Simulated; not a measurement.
**AsN (charge +1): test of scalar relativity in Python**

The task is a test of scalar relativity, for AsN (charge +1).

Program: an electronic-structure code through its Python package. The levels of theory stand in the script. These are calculated values, not measurements.

## (1) The system

Bond lengths: As1–N2 1.930 Å.

The script holds or builds the structure itself.

## (2) The script

Contents of x2c_asn.py:

```python
# -*- coding: utf-8 -*-
'''AsN(+) with and without the spin-free two-component Hamiltonian.'''

from dataclasses import dataclass

import dft as az
import numpy as np


@dataclass(frozen=True)
class Settings:
    xc: str = 'pbe'
    vdw: str = 'd4'
    net_charge: int = 1


opts = Settings()

mol = (
    az.Crystal.molecule()
    .atom('As', (0.0, 0.0, 0.0))
    .atom('N', (0.0, 0.0, 1.93))
)

job = mol.calculation()
job = job.functional(opts.xc, dispersion=opts.vdw)
job = job.charge(opts.net_charge)
job = job.spin('collinear', total=1)
job = job.forces()
# a set contracted for a scalar-relativistic Hamiltonian goes with the relativistic run
sets = {'none': 'cc-pVTZ', 'scalar': 'cc-pVTZ-DK'}
found = {kind: job.basis(gaussian=basis).pseudopotentials(relativity=kind).run().report for kind, basis in sets.items()}
for kind, each in found.items():
    dipole = 4.803205 * np.linalg.norm(each['charge_distribution']['dipole_moment_e_ang'])
    print(f'{kind:7s} E = {each["free_energy_ev"]:.4f} eV  dipole {dipole:.3f} D  largest force component {np.abs(each["forces_ev_ang"]).max():.4f} eV/A')
print(f'relativity lowers the total energy by {found["none"]["free_energy_ev"] - found["scalar"]["free_energy_ev"]:.3f} eV')
```

## (3) Running it

Command:

```bash
python x2c_asn.py
```

The program printed:

```text
none    E = -62308.8730 eV  dipole 1.587 D  largest force component 4.2812 eV/A
scalar  E = -62987.3495 eV  dipole 1.619 D  largest force component 4.2713 eV/A
relativity lowers the total energy by 678.477 eV
```

Run time: 23 s. Hardware: 1 thread of Arm Neoverse V1, shared host; peak memory 0.2 GiB.

## (4) What each run gave

From the records of these 2 runs:

```csv
run,basis,relativity,energy (eV),<S²>,SCF cycles,CPU time (s)
1,cc-pVTZ,none,-62308.8730,0.83,117,11
2,cc-pVTZ-DK,scalar,-62987.3495,0.84,123,11
```

## (5) Outcome

| quantity | value |
| --- | --- |
| relativistic lowering of the total energy | 678.477 eV |
| runs compared | 2 |

Both runs converged (117 to 123 cycles). The geometry is a force-field or estimated start, not a minimum of this method. The basis set changes with the Hamiltonian (a set recontracted for scalar relativity), and most of the change in the total lies in the cores. The run takes the species as open-shell (spin multiplicity 2), which needn't be its ground state. An ion's dipole depends on the origin; the program takes it about the centre of nuclear charge. The spin state was assumed, and another may lie lower. The dipole of an ion depends on the origin.
